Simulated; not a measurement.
# InSbO2: a trial structure relaxed, part 4 of 4

Where does this trial cell of InSbO2 go when cell and atoms are let free, and does the end survive a random kick?

DFT PBE, scalar-relativistic, plane waves, PAW. Earlier steps stand in the parts before.

## 8. Second relaxation, mesh chosen anew (after the kick)

input.yaml reads:

```yaml
crystal:
  lattice:
    - [2.8982608349, -1.6730157825, 0.0030811831]
    - [2.8982608349, 1.6730157825, 0.0030811831]
    - [-1.9394827997, 0.0, 6.8151363235]
  atoms:
    - { symbol: In, position: [0.5, 0.5, 0.0] }
    - { symbol: Sb, position: [0.0, 0.0, 0.5] }
    - { symbol: O, position: [0.1122673, 0.1122673, 0.8368038473] }
    - { symbol: O, position: [0.8877327, 0.8877327, 0.1631961527] }
basis:
  ecutwfc: 420
kpoints:
  mp_grid: { grid: [18, 18, 18] }
hamiltonian:
  xc: pbe
scf:
  occupations: { method: gaussian, width: 0.1 }
output:
  forces: true
  stress: true
  eigenvalues: true
relax:
  adjacent_minimum: "off"
  f_tol: 0.01
  max_steps: 80
  cell: { stress_tol: 0.05 }
```

Started as:

```console
> dft run input.yaml --threads 1 --pin off --max-ram 3072MiB --backend cpu --events-out ev --progress --plain --runs-dir out
```

Output:

```text
Warning: RAYON_NUM_THREADS=1 ignored (pool sized by the plan → 1); use --threads N
Engine: dft, x86_64-unknown-linux-gnu
Pseudopotentials: kind: paw
Pseudopotential: In, paw, valence charge 13, recommended cutoff 420 eV (normal), In.paw
Pseudopotential: Sb, paw, valence charge 15, recommended cutoff 420 eV (normal), Sb.paw
Pseudopotential: O, paw, valence charge 6, recommended cutoff 420 eV (normal), O.paw
Functional definition: PBE
  parameter kappa = 0.804
  parameter beta = 0.06672455060314922
  exchange = pbe_x(kappa = kappa, mu = beta*pi^2/3)
  correlation = pbe_c(beta = beta)
Crystal: 4 atoms, lattice volume = 66.111 Å³
Basis set: ecut = 420 eV, 1289 PW (Γ), exchange–correlation on 48×48×96 points (8 copies of the dense FFT grid, shifted against one another)
Bands: 24, of which v1, the nominal top of the filled ones, is band 20 counted from 1 (19 counted from 0)
Symmetry: 4 space group operations
Space group: C2/m (ITA 12), of the structure as read, at distance tolerance 4.0e-5 Å
k-points: 1550 of 5832
Non-local potential: In, projectors of the file, l = 0: 2, l = 1: 2, l = 2: 2, l = 3: 2
Non-local potential: Sb, projectors of the file, l = 0: 2, l = 1: 2, l = 2: 2, l = 3: 2
Non-local potential: O, projectors of the file, l = 0: 2, l = 1: 2, l = 2: 1
PAW form: soft (Blöchl's): semilocal exchange-correlation on the pseudo side does not see the compensation charge
PAW one-centre angular grid: In, 590 points (default); XC on 64 Gauss nodes
PAW one-centre angular grid: Sb, 590 points (default); XC on 64 Gauss nodes
PAW one-centre angular grid: O, 110 points (default); XC on 64 Gauss nodes
Initial density: superposition of atomic densities (neutral atoms: chi_scale 0, normalization atom), corrected by the library's trained network
Initial wavefunctions: pseudopotential atomic-orbital guess
Functional: x = pbe(κ = 0.804, μ = 0.2195149727645171), c = pbe(β = 0.06672455060314922)
SCF iter   1: F=—  HF=-13216.892645 eV  |F-HF|=—  |Δ(HF+E_count)|=         —  Δρ=4.14e-3  dr2=2.35e-2  ethr=1.77e-3  ⟨swp⟩=5.5  Hψ=176773  notcnv=0
preconditioner: auto → Kerker (q_TF=auto, 2.509 Å⁻¹)  [metal: Δε(μ)=0.008 eV  Ē_g=13.368 eV  σ=0.100 eV  W_gap=0.04  n_scr=22 (ndim 8)  ℏωp=25.0 eV  f_vac=0.009  D(μ)=1.03/eV (n_scr^D=2)]
SCF iter   2: F=—  HF=-13216.889072 eV  |F-HF|=—  |Δ(HF+E_count)|=   3.57e-3  Δρ=1.78e-3  dr2=6.24e-3  ethr=5.89e-5  ⟨swp⟩=1.4  Hψ=61443  notcnv=0
SCF iter   3: F=—  HF=-13216.888415 eV  |F-HF|=—  |Δ(HF+E_count)|=   6.58e-4  Δρ=9.68e-4  dr2=3.20e-3  ethr=1.56e-5  ⟨swp⟩=1.0  Hψ=37056  notcnv=0  defer=2
SCF iter   4: F=—  HF=-13216.887661 eV  |F-HF|=—  |Δ(HF+E_count)|=   7.54e-4  Δρ=3.78e-4  dr2=2.02e-4  ethr=8.00e-6  ⟨swp⟩=2.0  Hψ=45710  notcnv=0  defer=2
SCF iter   5: F=—  HF=-13216.887645 eV  |F-HF|=—  |Δ(HF+E_count)|=   1.55e-5  Δρ=1.69e-4  dr2=2.19e-5  ethr=5.05e-7  ⟨swp⟩=2.1  Hψ=47672  notcnv=0  defer=2
SCF iter   6: F=—  HF=-13216.887631 eV  |F-HF|=—  |Δ(HF+E_count)|=   1.44e-5  Δρ=3.27e-5  dr2=7.57e-7  ethr=5.48e-8  ⟨swp⟩=2.0  Hψ=51954  notcnv=0  defer=2
SCF iter   7: F=-13216.887631 eV  HF=-13216.887631 eV  |F-HF|=3.39e-9  |Δ(HF+E_count)|=   3.01e-7  Δρ=9.78e-6  dr2=4.95e-8  ethr=2.50e-10  ⟨swp⟩=6.6  Hψ=188582  notcnv=0
SCF 1 converged in 7 iterations: F = -13216.887631 eV  dr2 = 4.95e-8
relax step   1: F+E_penalty+E_count = -13216.88763112 eV  Δ(F+E_penalty+E_count) = +0.000e0 eV  max|allowed force component| = 1.210e-2 eV/Å  Δτ_max = 0.0000 Å  P = +0.122 GPa  Ω = 66.111 Å³  (7 SCF iters, dr2 threshold 1.00e-7 eV, accepted)
Crystal: 4 atoms, lattice volume = 66.218 Å³
Initial density: handed on by an earlier stage of this run
Initial wavefunctions: those handed on with the density
iter 1 solved again at ethr=3.66e-8 eV; its pass at ethr=3.10e-3 eV (dr2=1.47e-5 eV) is discarded
SCF iter   1: F=—  HF=-13216.887380 eV  |F-HF|=—  |Δ(HF+E_count)|=         —  Δρ=1.37e-4  dr2=9.66e-6  ethr=3.66e-8  ⟨swp⟩=3.2  Hψ=207295  notcnv=0
preconditioner: auto → Kerker (q_TF=auto, 2.508 Å⁻¹)  [metal: Δε(μ)=0.004 eV  Ē_g=13.406 eV  σ=0.100 eV  W_gap=0.02  n_scr=22 (ndim 8)  ℏωp=25.0 eV  f_vac=0.010  D(μ)=1.11/eV (n_scr^D=2)]
SCF iter   2: F=—  HF=-13216.887367 eV  |F-HF|=—  |Δ(HF+E_count)|=   1.26e-5  Δρ=6.70e-5  dr2=3.03e-6  ethr=2.41e-8  ⟨swp⟩=2.5  Hψ=54473  notcnv=0
SCF iter   3: F=—  HF=-13216.887367 eV  |F-HF|=—  |Δ(HF+E_count)|=   1.08e-7  Δρ=3.06e-5  dr2=8.76e-7  ethr=7.57e-9  ⟨swp⟩=2.4  Hψ=52877  notcnv=0
SCF iter   4: F=—  HF=-13216.887367 eV  |F-HF|=—  |Δ(HF+E_count)|=   2.28e-8  Δρ=1.05e-5  dr2=1.67e-7  ethr=2.19e-9  ⟨swp⟩=2.2  Hψ=50512  notcnv=0
SCF iter   5: F=-13216.887367 eV  HF=-13216.887367 eV  |F-HF|=1.12e-8  |Δ(HF+E_count)|=   1.18e-8  Δρ=3.41e-6  dr2=2.25e-8  ethr=1.72e-10  ⟨swp⟩=4.2  Hψ=126017  notcnv=0
SCF 2 converged in 5 iterations: F = -13216.887367 eV  dr2 = 2.25e-8
relax step   2: F+E_penalty+E_count = -13216.88736694 eV  Δ(F+E_penalty+E_count) = +2.642e-4 eV  max|allowed force component| = 5.899e-3 eV/Å  Δτ_max = 0.0004 Å  P = -0.049 GPa  Ω = 66.218 Å³  energy of the carried Pulay correction = -2.900e-4 eV  (5 SCF iters, dr2 threshold 6.88e-8 eV, accepted)
Crystal: 4 atoms, lattice volume = 66.179 Å³
iter 1 solved again at ethr=4.28e-9 eV; its pass at ethr=3.10e-3 eV (dr2=1.71e-6 eV) is discarded
SCF iter   1: F=—  HF=-13216.887498 eV  |F-HF|=—  |Δ(HF+E_count)|=         —  Δρ=5.60e-5  dr2=1.22e-6  ethr=4.28e-9  ⟨swp⟩=3.0  Hψ=208006  notcnv=0
preconditioner: auto → Kerker (q_TF=auto, 2.509 Å⁻¹)  [metal: Δε(μ)=0.004 eV  Ē_g=13.411 eV  σ=0.100 eV  W_gap=0.02  n_scr=22 (ndim 8)  ℏωp=25.0 eV  f_vac=0.009  D(μ)=1.11/eV (n_scr^D=2)]
SCF iter   2: F=—  HF=-13216.887486 eV  |F-HF|=—  |Δ(HF+E_count)|=   1.22e-5  Δρ=3.10e-5  dr2=3.96e-7  ethr=3.05e-9  ⟨swp⟩=2.0  Hψ=59623  notcnv=0
SCF iter   3: F=—  HF=-13216.887486 eV  |F-HF|=—  |Δ(HF+E_count)|=   1.61e-8  Δρ=9.69e-6  dr2=6.46e-8  ethr=9.89e-10  ⟨swp⟩=2.2  Hψ=53474  notcnv=0
SCF iter   4: F=-13216.887486 eV  HF=-13216.887486 eV  |F-HF|=1.37e-9  |Δ(HF+E_count)|=   1.16e-9  Δρ=3.71e-6  dr2=7.87e-9  ethr=3.38e-11  ⟨swp⟩=3.1  Hψ=149552  notcnv=0
SCF 3 converged in 4 iterations: F = -13216.887486 eV  dr2 = 7.87e-9
relax step   3: F+E_penalty+E_count = -13216.88748603 eV  Δ(F+E_penalty+E_count) = -1.191e-4 eV  max|allowed force component| = 2.322e-3 eV/Å  Δτ_max = 0.0006 Å  P = +0.006 GPa  Ω = 66.179 Å³  energy of the carried Pulay correction = -1.859e-4 eV  (4 SCF iters, dr2 threshold 1.35e-8 eV, accepted)
Initial wavefunctions: pseudopotential atomic-orbital guess (no wavefunctions were taken with the density)
iter 1 solved again at ethr=1.17e-7 eV; its pass at ethr=3.10e-3 eV (dr2=4.68e-5 eV) is discarded
SCF iter   1: F=—  HF=-13216.887684 eV  |F-HF|=—  |Δ(HF+E_count)|=         —  Δρ=7.79e-6  dr2=1.18e-8  ethr=1.17e-7  ⟨swp⟩=3.2  Hψ=268695  notcnv=0
eigensolver tolerance schedule: the retry pair's looser diagonalisation over-reported the residual by 3970.66 of it (diagonalisation noise at 0.18 of the residual, at the tolerance the schedule requests for it); recorded, not acted on — ethr = c·dr2/N_el stays at c = 1.0e-1
preconditioner: auto → Kerker (q_TF=auto, 2.509 Å⁻¹)  [metal: Δε(μ)=0.004 eV  Ē_g=13.410 eV  σ=0.100 eV  W_gap=0.02  n_scr=22 (ndim 8)  ℏωp=25.0 eV  f_vac=0.009  D(μ)=1.11/eV (n_scr^D=2)]
SCF iter   2: F=—  HF=-13216.887672 eV  |F-HF|=—  |Δ(HF+E_count)|=   1.24e-5  Δρ=4.50e-6  dr2=4.73e-9  ethr=2.95e-11  ⟨swp⟩=3.2  Hψ=92264  notcnv=0
SCF iter   3: F=—  HF=-13216.887672 eV  |F-HF|=—  |Δ(HF+E_count)|=   5.67e-9  Δρ=2.27e-6  dr2=2.65e-9  ethr=1.18e-11  ⟨swp⟩=2.0  Hψ=60476  notcnv=0
SCF iter   4: F=—  HF=-13216.887672 eV  |F-HF|=—  |Δ(HF+E_count)|=  1.80e-10  Δρ=7.81e-7  dr2=3.28e-10  ethr=6.63e-12  ⟨swp⟩=2.0  Hψ=45591  notcnv=0
SCF iter   5: F=—  HF=-13216.887672 eV  |F-HF|=—  |Δ(HF+E_count)|=  1.22e-10  Δρ=2.61e-7  dr2=5.06e-11  ethr=1.00e-12  ⟨swp⟩=2.9  Hψ=68189  notcnv=0
SCF iter   6: F=-13216.887672 eV  HF=-13216.887672 eV  |F-HF|=3.64e-12  |Δ(HF+E_count)|=  2.91e-11  Δρ=9.71e-8  dr2=8.27e-12  ethr=1.00e-12  ⟨swp⟩=4.1  Hψ=123173  notcnv=0
SCF 4 converged in 6 iterations: F = -13216.887672 eV  dr2 = 8.27e-12
relax step   4: F+E_penalty+E_count = -13216.88767151 eV  Δ(F+E_penalty+E_count) = -1.855e-4 eV  max|allowed force component| = 2.296e-3 eV/Å  Δτ_max = 0.0000 Å  P = +0.010 GPa  Ω = 66.179 Å³  stress off target by 1.20e-2 GPa  SCF on the basis re-selected at this cell (its energy is not comparable with the rows above)  (6 SCF iters)
basis re-selected at this cell: Δ(F+E_penalty+E_count) = -1.855e-4 eV, ΔP = +0.004 GPa vs the last step (what re-selecting the basis moved, of the pressure what is left beyond the Pulay correction that the steps carried, after the strain that the cell walked since its last selection, with what the two solves' SCF thresholds leave and, on support functions, any second-order correction that the steps lacked; it is no measure of the basis error at this ecutwfc). This SCF's stress stands 1.20e-2 GPa from its target on what of the cell is left free (relax.cell.stress_tol is 5.00e-2 GPa) and its largest allowed force component is 2.30e-3 eV/Å (relax.f_tol is 1.00e-2 eV/Å): within both
SCF converged after 6 iterations
Free energy (F): -13216.887672 eV
Harris-Foulkes:  -13216.887672 eV  (|F-HF|=3.64e-12)
Internal energy: -13216.882125 eV  (E = F + TS)
E sigma→0 (E₀):  -13216.884898 eV
Entropy (-TS):   -0.005546 eV (-1.387 meV/atom)
Fermi energy:    10.566467 eV
--- Per-component energies (eV) ---
  E_band       = -172.188090
  E_kinetic    = 799.288280
  E_local      = -3270.320838  (includes V_loc(G=0)·N_el)
  E_nonlocal   = 828.240138
  E_hartree    = 1363.212040
  E_xc         = -499.460055
  E_vxc        = -381.709972  (∫ρ·V_xc dr)
  E_paw        = -9049.851078  (= ΣΔE_a)
  E_vpaw       = -874.114442  (= ΣTr[D̂ρ^β])
  E_aug_tail   = 0.004765  (compensation charges beyond the density's cutoff)
  E_ewald      = -3387.995378
  E_smearing   = -0.005546  (= −TS)
  E_closure    = -0.000000  (closes the sum)
  Σ components = -13216.887672   (vs F -13216.887672, Δ=0.00e0)
--- Forces (eV/Å), atoms counted from 1 ---
  atom   1  In    -0.00000000     0.00000000     0.00000000
  atom   2  Sb     0.00000000     0.00000000     0.00000000
  atom   3  O      0.00026372    -0.00000000    -0.00229627
  atom   4  O     -0.00026372     0.00000000     0.00229627
  max |Σ_I F_I| component: 5.42e-20 eV/Å
--- Stress (GPa, compression-positive) ---
        0.007433      -0.000000      -0.001345
       -0.000000       0.012006      -0.000000
       -0.001345      -0.000000       0.009652
  P = ⅓ Tr σ = 0.0097 GPa (0.097 kbar)
--- Band table (eV; the first three rows and the last of 1550) ---
  k-point 0: bands = ["-19.0257", "-18.9537", "-18.9537", "-18.9105", "-18.9104", "-9.1644", "-8.1754", "-4.2769", "-4.2767", "-4.2246", "-3.9621", "-3.9621", "-0.7773", "4.9885", "5.1590", "7.0322", "7.0323", "7.6324", "7.6327", "11.4890", "11.8507", "15.0306", "15.4546", "15.4556"]
  k-point 1: bands = ["-19.0257", "-18.9537", "-18.9537", "-18.9105", "-18.9104", "-9.1639", "-8.1765", "-4.2769", "-4.2768", "-4.2238", "-3.9621", "-3.9621", "-0.7732", "4.7747", "5.3882", "7.0336", "7.0337", "7.6306", "7.6309", "11.2879", "12.0413", "15.0178", "15.4549", "15.4560"]
  k-point 2: bands = ["-19.0257", "-18.9537", "-18.9537", "-18.9105", "-18.9104", "-9.1626", "-8.1797", "-4.2769", "-4.2768", "-4.2213", "-3.9621", "-3.9621", "-0.7612", "4.5125", "5.6967", "7.0381", "7.0382", "7.6254", "7.6257", "10.9661", "12.3317", "14.9800", "15.4559", "15.4570"]
  k-point 1549: bands = ["-18.9970", "-18.9841", "-18.9613", "-18.9043", "-18.8371", "-8.6818", "-8.3174", "-4.2347", "-4.1313", "-3.9406", "-3.8088", "-3.2341", "1.7660", "3.2236", "4.8378", "5.8658", "5.9877", "6.7155", "7.2605", "7.5552", "12.8199", "13.4103", "15.3316", "15.3380"]
--- Relaxed structure (3 steps of the walk, 3 accepted, 1 SCFs on fresh bases) ---
  F+E_penalty+E_count = -13216.88767151 eV   max|allowed force component| = 2.296e-3 eV/Å   (the final SCF, on the basis selected at the relaxed cell)
  cell:  # Å, volume = 66.1794 Å³
    - [2.8997734853609036, -1.6740441705647153, 0.003107275809831209]
    - [2.8997734853609036, 1.6740441705647153, 0.003107275809831209]
    - [-1.9404329357062737, -1.1244448038886297e-32, 6.814424843055577]
  atoms:
    - { symbol: In, position: [0.5, 0.5, -5.421010862427522e-20] }
    - { symbol: Sb, position: [0.0, 0.0, 0.49999999999999994] }
    - { symbol: O, position: [0.11225359351387112, 0.11225359351387112, 0.8367726155404066] }
    - { symbol: O, position: [0.8877464064861289, 0.8877464064861289, 0.1632273844595932] }
```

Run time: 2.8 min. Hardware: 1 thread of AMD EPYC 9R45 (Zen 5), shared host; peak memory 2 GiB.

Step by step:

```
step  energy from step 1 (eV/cell)  largest force component (eV/Å)  pressure (GPa)  volume (Å³)
   1                        0.0000                          0.0121            0.12        66.11
   2                        0.0003                          0.0059           -0.05        66.22
   3                        0.0001                          0.0023            0.01        66.18
   4                        0.0000                          0.0023            0.01        66.18
```

Step 1 is the start. Step 4 repeats the geometry before it on a plane-wave basis chosen anew for that cell, so its energy need not be comparable with the rows above.

Lengths and angles in the start's conventional setting:

|  | before | after | change |
| --- | --- | --- | --- |
| a (Å) | 3.346 | 3.348 | +0.1 % |
| b (Å) | 3.346 | 3.348 | +0.1 % |
| c (Å) | 20.452 | 20.450 | 0.0 % |
| volume (Å³/atom) | 16.53 | 16.54 | +0.1 % |
| shortest distance (Å) | 2.229 | 2.230 | 0.0 % |
| space group (0.01 Å) | R-3m | R-3m | same |

## 9. Summary of results

What follows sums up all 4 parts.

| quantity | value |
| --- | --- |
| symmetry at the first end (tolerance 0.05 Å) | space group R-3m (No. 166) |
| conventional cell | a = 3.348 Å, b = 3.348 Å, c = 20.449 Å, α = 90.00°, β = 90.00°, γ = 120.00° |
| volume | 16.54 Å³/atom |
| energy over the elements (uncorrected; H, N, O, F and Cl as molecules) | -1.15 eV/atom |
| gap on the mesh | none (metal) |

**Reading.** The space group R-3m (No. 166) is kept, at nearly the size of the first guess. A negative formation energy is needed for stability but isn't enough; other structures and compounds were not set against it here. The kicked cell came back to the same energy, so the end is stable against the distortions that fit this cell and this draw; modes that don't fit the cell aren't tested. Spin-orbit coupling is left out for Sb.
